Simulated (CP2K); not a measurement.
# RbLi (SMILES [Li][Rb]), step by step

Aim: energy and gradient (CAM-B3LYP/TZVP-MOLOPT-PBE0-GTH), then energy and forces (CAM-B3LYP/TZVP-MOLOPT-PBE0-GTH), then energy and forces (CAM-B3LYP/TZVP-MOLOPT-PBE0-GTH) of RbLi. The setting varied is the grid backend. 

The results are computed with CP2K 2026.2.

### Step 1. Starting point

The species is RbLi (2 atoms), meant as a singlet with charge 0. SMILES: `[Li][Rb]`. The shape comes from GFN2-xTB, which is rough for such elements, and wasn't checked as a minimum.

Bond lengths: Li1–Rb2 3.150 Å.

### Step 2. Energy and forces at CAM-B3LYP/TZVP-MOLOPT-PBE0-GTH (core potential, admm exchange PBEX, admm type ADMM2, grid backend REFERENCE) (run 1)

The input, molecule.xyz:

```xyz
2

Li     0.000000     0.000000     0.000000
Rb     0.000000     0.000000     3.150370
```

The input, mol.inp:

```
&GLOBAL
 PROJECT_NAME mol
 RUN_TYPE ENERGY_FORCE
 PRINT_LEVEL MEDIUM
 &GRID
  BACKEND REFERENCE
 &END GRID
&END GLOBAL
&FORCE_EVAL
 METHOD Quickstep
 &DFT
  BASIS_SET_FILE_NAME BASIS_MOLOPT_UZH
  BASIS_SET_FILE_NAME BASIS_ADMM_UZH
  POTENTIAL_FILE_NAME POTENTIAL_UZH
  CHARGE 0
  MULTIPLICITY 1
  &QS
   METHOD GPW
   EPS_DEFAULT 1.0E-10
  &END QS
  &MGRID
   CUTOFF 400
   REL_CUTOFF 50
   NGRIDS 4
  &END MGRID
  ! isolated system
  &POISSON
   PERIODIC NONE
   POISSON_SOLVER MULTIPOLE
  &END POISSON
  &SCF
   SCF_GUESS ATOMIC
   EPS_SCF 1.0E-06
   MAX_SCF 100
   ADDED_MOS 5
   &DIAGONALIZATION
    ALGORITHM STANDARD
   &END DIAGONALIZATION
   &MIXING
    METHOD DIRECT_P_MIXING
    ALPHA 0.4
   &END MIXING
  &END SCF
  &XC
   &XC_FUNCTIONAL
    &HYB_GGA_XC_CAM_B3LYP
    &END HYB_GGA_XC_CAM_B3LYP
   &END XC_FUNCTIONAL
   ! exact exchange
   &HF
    FRACTION 1.0
    &SCREENING
     EPS_SCHWARZ 1.0E-09
     SCREEN_ON_INITIAL_P F
    &END SCREENING
    &INTERACTION_POTENTIAL
     POTENTIAL_TYPE MIX_CL
     SCALE_COULOMB 0.19
     SCALE_LONGRANGE 0.46
     OMEGA 0.33
    &END INTERACTION_POTENTIAL
    &MEMORY
     MAX_MEMORY 1050
    &END MEMORY
   &END HF
  &END XC
  &AUXILIARY_DENSITY_MATRIX_METHOD
   ADMM_TYPE ADMM2
   EXCH_CORRECTION_FUNC PBEX
  &END AUXILIARY_DENSITY_MATRIX_METHOD
  ! extra output
  &PRINT
   &MOMENTS
    PERIODIC F
    REFERENCE COM
    MAX_MOMENT 1
   &END MOMENTS
   &MO ON
    ENERGIES T
    OCCUPATION_NUMBERS T
    NDIGITS 6
    &EACH
     QS_SCF 0
    &END EACH
    ADD_LAST NUMERIC
   &END MO
   &HIRSHFELD OFF
   &END HIRSHFELD
  &END PRINT
 &END DFT
 &SUBSYS
  &CELL
   ABC [angstrom] 9.4 9.4 12.6
   PERIODIC NONE
  &END CELL
  &TOPOLOGY
   COORD_FILE_NAME molecule.xyz
   COORD_FILE_FORMAT XYZ
   &CENTER_COORDINATES
   &END CENTER_COORDINATES
  &END TOPOLOGY
  &KIND Li
   BASIS_SET ORB TZVP-MOLOPT-PBE0-GTH-q3
   BASIS_SET AUX_FIT admm-dzp-q3
   POTENTIAL GTH-PBE0-q3
  &END KIND
  &KIND Rb
   BASIS_SET ORB TZVP-MOLOPT-PBE0-GTH-q9
   BASIS_SET AUX_FIT admm-dzp-q9
   POTENTIAL GTH-PBE0-q9
  &END KIND
 &END SUBSYS
 ! extra output
 &PRINT
  &FORCES ON
  &END FORCES
 &END PRINT
&END FORCE_EVAL
```

On the command line:

```bash
$ OMP_NUM_THREADS=1 cp2k.psmp -i mol.inp -o mol.out
```

The log of the run:

```text
CP2K| version string:                                       CP2K version 2026.2
[...]
 GLOBAL| Method name                                                        CP2K
[...]
 GLOBAL| Run type                                                   ENERGY_FORCE
[...]
 DFT| Spin restricted Kohn-Sham (RKS) calculation                            RKS
 DFT| Multiplicity                                                             1
[...]
 DFT| Charge                                                                   0
[...]
 FUNCTIONAL| HYB_GGA_XC_CAM_B3LYP:
[...]
 QS| Method:                                                                 GPW
[...]
 QS| Density cutoff [a.u.]:                                                200.0
[...]
 QS| Relative density cutoff [a.u.]:                                        25.0
[...]
                             - Atoms:                                          2
[...]
                             - Spherical basis functions:                     25
[...]
 Number of electrons:                                                         12
[...]
     1 P_Mix/Diag. 0.40E+00    3.1     1.11750730       -28.7976759072 -2.88E+01
[...]
    16 DIIS/Diag.  0.27E-06    3.0     0.00000076       -31.5180358142 -2.72E-12
  *** SCF run converged in    16 steps ***
[...]
  Overlap energy of the core charge distribution:               0.00000000000000
  Self energy of the core charge distribution:                -52.96025484623796
  Core Hamiltonian energy:                                     11.33188896643540
  Hartree energy:                                              15.77199131931484
  Exchange-correlation energy:                                 -3.82688516199359
  Hartree-Fock Exchange energy:                                -1.83477609169343
  Total energy:                                               -31.51803581417475
[...]
  Dipole moment [Debye]
    X= -0.4964555E-06 Y=  0.2140764E-05 Z=  0.4835338E+01  Total=      4.8353381
  Decoupling Energy:                                               0.0002318159
 ENERGY| Total FORCE_EVAL ( QS ) energy [hartree]            -31.518035814174969
 FORCES| Atomic forces [hartree/bohr]
 FORCES|   Atom     x               y               z               |f|
 FORCES|      1 -1.04359564E-10 -4.43766844E-12 -9.15383723E-03   9.15383723E-03
 FORCES|      2 -1.72112739E-09 -1.85104493E-09  9.14181341E-03   9.14181341E-03
 FORCES| Sum    -1.82548695E-09 -1.85548260E-09 -1.20238164E-05
 FORCES| Total atomic force                                       1.20238167E-05
[...]
```

Run time: 52 s. Hardware: 1 thread of AMD EPYC 9R45 (Zen 5), shared host; peak memory 1.1 GiB.

### Step 3. Energy and forces at CAM-B3LYP/TZVP-MOLOPT-PBE0-GTH (core potential, admm exchange PBEX, admm type ADMM2, grid backend CPU) (run 2)

molecule.xyz is that of step 2.

The input, qs.inp:

```
&global
  project qs
  run_type ENERGY_FORCE
  print_level MEDIUM
  &grid
    backend CPU
  &end grid
&end global
&force_eval
  method QUICKSTEP
  &dft
    basis_set_file_name BASIS_MOLOPT_UZH
    basis_set_file_name BASIS_ADMM_UZH
    potential_file_name POTENTIAL_UZH
    charge 0
    multiplicity 1
    # Quickstep
    &qs
      method GPW
      eps_default 1.0E-10
    &end qs
    &mgrid
      cutoff 400
      rel_cutoff 50
      ngrids 4
    &end mgrid
    # cluster boundary conditions
    &poisson
      periodic NONE
      poisson_solver MULTIPOLE
    &end poisson
    &scf
      scf_guess ATOMIC
      eps_scf 1.0E-06
      max_scf 100
      added_mos 5
      &diagonalization
        algorithm STANDARD
      &end diagonalization
      &mixing
        method DIRECT_P_MIXING
        alpha 0.4
      &end mixing
    &end scf
    # functional
    &xc
      &xc_functional
        &hyb_gga_xc_cam_b3lyp
        &end hyb_gga_xc_cam_b3lyp
      &end xc_functional
      &hf
        fraction 1.0
        &screening
          eps_schwarz 1.0E-09
          screen_on_initial_p F
        &end screening
        &interaction_potential
          potential_type MIX_CL
          scale_coulomb 0.19
          scale_longrange 0.46
          omega 0.33
        &end interaction_potential
        &memory
          max_memory 1050
        &end memory
      &end hf
    &end xc
    &auxiliary_density_matrix_method
      admm_type ADMM2
      exch_correction_func PBEX
    &end auxiliary_density_matrix_method
    # extra output
    &print
      &moments
        periodic F
        reference COM
        max_moment 1
      &end moments
      &mo ON
        energies T
        occupation_numbers T
        ndigits 6
        &each
          qs_scf 0
        &end each
        add_last NUMERIC
      &end mo
      &hirshfeld OFF
      &end hirshfeld
    &end print
  &end dft
  # atoms, cell and kinds
  &subsys
    &cell
      abc [angstrom] 9.4 9.4 12.6
      periodic NONE
    &end cell
    &topology
      coord_file_name molecule.xyz
      coord_file_format XYZ
      &center_coordinates
      &end center_coordinates
    &end topology
    &kind Li
      basis_set ORB TZVP-MOLOPT-PBE0-GTH-q3
      basis_set AUX_FIT admm-dzp-q3
      potential GTH-PBE0-q3
    &end kind
    &kind Rb
      basis_set ORB TZVP-MOLOPT-PBE0-GTH-q9
      basis_set AUX_FIT admm-dzp-q9
      potential GTH-PBE0-q9
    &end kind
  &end subsys
  &print
    &forces ON
    &end forces
  &end print
&end force_eval
```

On the command line:

```bash
$ OMP_NUM_THREADS=1 cp2k.psmp qs.inp > qs.out
```

The log of the run:

```text
CP2K| version string:                                       CP2K version 2026.2
[...]
 GLOBAL| Method name                                                        CP2K
[...]
 GLOBAL| Run type                                                   ENERGY_FORCE
[...]
 DFT| Spin restricted Kohn-Sham (RKS) calculation                            RKS
 DFT| Multiplicity                                                             1
[...]
 DFT| Charge                                                                   0
[...]
 FUNCTIONAL| HYB_GGA_XC_CAM_B3LYP:
[...]
 QS| Method:                                                                 GPW
[...]
 QS| Density cutoff [a.u.]:                                                200.0
[...]
 QS| Relative density cutoff [a.u.]:                                        25.0
[...]
                             - Atoms:                                          2
[...]
                             - Spherical basis functions:                     25
[...]
 Number of electrons:                                                         12
[...]
     1 P_Mix/Diag. 0.40E+00    3.4     1.11750730       -28.7976759072 -2.88E+01
[...]
    16 DIIS/Diag.  0.27E-06    3.1     0.00000076       -31.5180358142 -2.72E-12
  *** SCF run converged in    16 steps ***
[...]
  Overlap energy of the core charge distribution:               0.00000000000000
  Self energy of the core charge distribution:                -52.96025484623796
  Core Hamiltonian energy:                                     11.33188896643540
  Hartree energy:                                              15.77199131931484
  Exchange-correlation energy:                                 -3.82688516199359
  Hartree-Fock Exchange energy:                                -1.83477609169343
  Total energy:                                               -31.51803581417475
[...]
  Dipole moment [Debye]
    X= -0.4964555E-06 Y=  0.2140764E-05 Z=  0.4835338E+01  Total=      4.8353381
  Decoupling Energy:                                               0.0002318159
 ENERGY| Total FORCE_EVAL ( QS ) energy [hartree]            -31.518035814174969
 FORCES| Atomic forces [hartree/bohr]
 FORCES|   Atom     x               y               z               |f|
 FORCES|      1 -1.04359564E-10 -4.43766844E-12 -9.15383723E-03   9.15383723E-03
 FORCES|      2 -1.72112739E-09 -1.85104493E-09  9.14181341E-03   9.14181341E-03
 FORCES| Sum    -1.82548695E-09 -1.85548260E-09 -1.20238164E-05
 FORCES| Total atomic force                                       1.20238167E-05
[...]
```

Wall time 53 s (1 thread of AMD EPYC 9R45 (Zen 5), shared host); peak memory 1.1 GiB.

### Step 4. Energy and gradient at CAM-B3LYP/TZVP-MOLOPT-PBE0-GTH (core potential, admm exchange PBEX, admm type ADMM2, grid backend DGEMM) (run 3)

molecule.xyz is that of step 3.

The input, qs.inp:

```
&GLOBAL
 PROJECT_NAME qs
 RUN_TYPE ENERGY_FORCE
 PRINT_LEVEL MEDIUM
 &GRID
  BACKEND DGEMM
 &END
&END
&FORCE_EVAL
 METHOD QUICKSTEP
 &DFT
  BASIS_SET_FILE_NAME BASIS_MOLOPT_UZH
  BASIS_SET_FILE_NAME BASIS_ADMM_UZH
  POTENTIAL_FILE_NAME POTENTIAL_UZH
  &QS
   METHOD GPW
   EPS_DEFAULT 1.0E-10
  &END
  &MGRID
   CUTOFF 400
   REL_CUTOFF 50
   NGRIDS 4
  &END
  &POISSON
   PERIODIC NONE
   POISSON_SOLVER MULTIPOLE
  &END
  ! SCF settings
  &SCF
   SCF_GUESS ATOMIC
   EPS_SCF 1.0E-06
   MAX_SCF 100
   ADDED_MOS 5
   &DIAGONALIZATION
    ALGORITHM STANDARD
   &END
   &MIXING
    METHOD DIRECT_P_MIXING
    ALPHA 0.4
   &END
  &END
  &XC
   &XC_FUNCTIONAL
    &HYB_GGA_XC_CAM_B3LYP
    &END
   &END
   &HF
    FRACTION 1.0
    &SCREENING
     EPS_SCHWARZ 1.0E-09
    &END
    &INTERACTION_POTENTIAL
     POTENTIAL_TYPE MIX_CL
     SCALE_COULOMB 0.19
     SCALE_LONGRANGE 0.46
     OMEGA 0.33
    &END
    &MEMORY
     MAX_MEMORY 1050
    &END
   &END
  &END
  &AUXILIARY_DENSITY_MATRIX_METHOD
   ADMM_TYPE ADMM2
   EXCH_CORRECTION_FUNC PBEX
  &END
  ! extra output
  &PRINT
   &MOMENTS
    PERIODIC F
    REFERENCE COM
    MAX_MOMENT 1
   &END
   &MO ON
    ENERGIES T
    OCCUPATION_NUMBERS T
    NDIGITS 6
    &EACH
     QS_SCF 0
    &END
    ADD_LAST NUMERIC
   &END
   &HIRSHFELD OFF
   &END
  &END
 &END
 ! atoms, cell and kinds
 &SUBSYS
  ! box in angstrom
  &CELL
   ABC 9.4 9.4 12.6
   PERIODIC NONE
  &END
  &TOPOLOGY
   COORD_FILE_NAME molecule.xyz
   COORD_FILE_FORMAT XYZ
   &CENTER_COORDINATES
   &END
  &END
  &KIND Li
   BASIS_SET ORB TZVP-MOLOPT-PBE0-GTH-q3
   BASIS_SET AUX_FIT admm-dzp-q3
   POTENTIAL GTH-PBE0-q3
  &END
  &KIND Rb
   BASIS_SET ORB TZVP-MOLOPT-PBE0-GTH-q9
   BASIS_SET AUX_FIT admm-dzp-q9
   POTENTIAL GTH-PBE0-q9
  &END
 &END
 &PRINT
  &FORCES ON
  &END
 &END
&END
```

On the command line:

```bash
$ OMP_NUM_THREADS=1 cp2k.psmp -i qs.inp > qs.out 2>&1
```

The log of the run:

```text
CP2K| version string:                                       CP2K version 2026.2
[...]
 GLOBAL| Method name                                                        CP2K
[...]
 GLOBAL| Run type                                                   ENERGY_FORCE
[...]
 DFT| Spin restricted Kohn-Sham (RKS) calculation                            RKS
 DFT| Multiplicity                                                             1
[...]
 DFT| Charge                                                                   0
[...]
 FUNCTIONAL| HYB_GGA_XC_CAM_B3LYP:
[...]
 QS| Method:                                                                 GPW
[...]
 QS| Density cutoff [a.u.]:                                                200.0
[...]
 QS| Relative density cutoff [a.u.]:                                        25.0
[...]
                             - Atoms:                                          2
[...]
                             - Spherical basis functions:                     25
[...]
 Number of electrons:                                                         12
[...]
     1 P_Mix/Diag. 0.40E+00    3.2     1.11750730       -28.7976759098 -2.88E+01
[...]
    16 DIIS/Diag.  0.27E-06    3.1     0.00000076       -31.5180358166 -2.58E-12
  *** SCF run converged in    16 steps ***
[...]
  Overlap energy of the core charge distribution:               0.00000000000000
  Self energy of the core charge distribution:                -52.96025484623796
  Core Hamiltonian energy:                                     11.33188896395827
  Hartree energy:                                              15.77199132180971
  Exchange-correlation energy:                                 -3.82688516443715
  Hartree-Fock Exchange energy:                                -1.83477609170859
  Total energy:                                               -31.51803581661571
[...]
  Dipole moment [Debye]
    X= -0.4964373E-06 Y=  0.2146469E-05 Z=  0.4835338E+01  Total=      4.8353381
  Decoupling Energy:                                               0.0002318159
 ENERGY| Total FORCE_EVAL ( QS ) energy [hartree]            -31.518035816616020
 FORCES| Atomic forces [hartree/bohr]
 FORCES|   Atom     x               y               z               |f|
 FORCES|      1 -1.04559653E-11  3.71397440E-10 -9.15383730E-03   9.15383730E-03
 FORCES|      2 -9.94169395E-09 -3.17046777E-08  9.14180742E-03   9.14180742E-03
 FORCES| Sum    -9.95214992E-09 -3.13332802E-08 -1.20298787E-05
 FORCES| Total atomic force                                       1.20299236E-05
[...]
```

Wall time 53 s (1 thread of AMD EPYC 9R45 (Zen 5), shared host); peak memory 1.1 GiB.

### Step 5. Outcome

```
                                                       quantity         value
            run 1, CAM-B3LYP/TZVP-MOLOPT-PBE0-GTH: total energy  -31.51804 Eh
           run 1, CAM-B3LYP/TZVP-MOLOPT-PBE0-GTH: dipole moment        4.84 D
             run 1, CAM-B3LYP/TZVP-MOLOPT-PBE0-GTH: HOMO energy      -3.26 eV
             run 1, CAM-B3LYP/TZVP-MOLOPT-PBE0-GTH: LUMO energy      -0.71 eV
           run 1, CAM-B3LYP/TZVP-MOLOPT-PBE0-GTH: HOMO–LUMO gap       2.55 eV
run 1, CAM-B3LYP/TZVP-MOLOPT-PBE0-GTH: largest force on an atom    0.471 eV/Å
```

The largest force (run 1, CAM-B3LYP/TZVP-MOLOPT-PBE0-GTH) is 0.47 eV/Å: the shape isn't a stationary point for this species at this level. The largest force (run 3, CAM-B3LYP/TZVP-MOLOPT-PBE0-GTH) is 0.47 eV/Å: the shape isn't a stationary point for this species at this level. The largest force (run 2, CAM-B3LYP/TZVP-MOLOPT-PBE0-GTH) is 0.47 eV/Å: the shape isn't a stationary point for this species at this level.
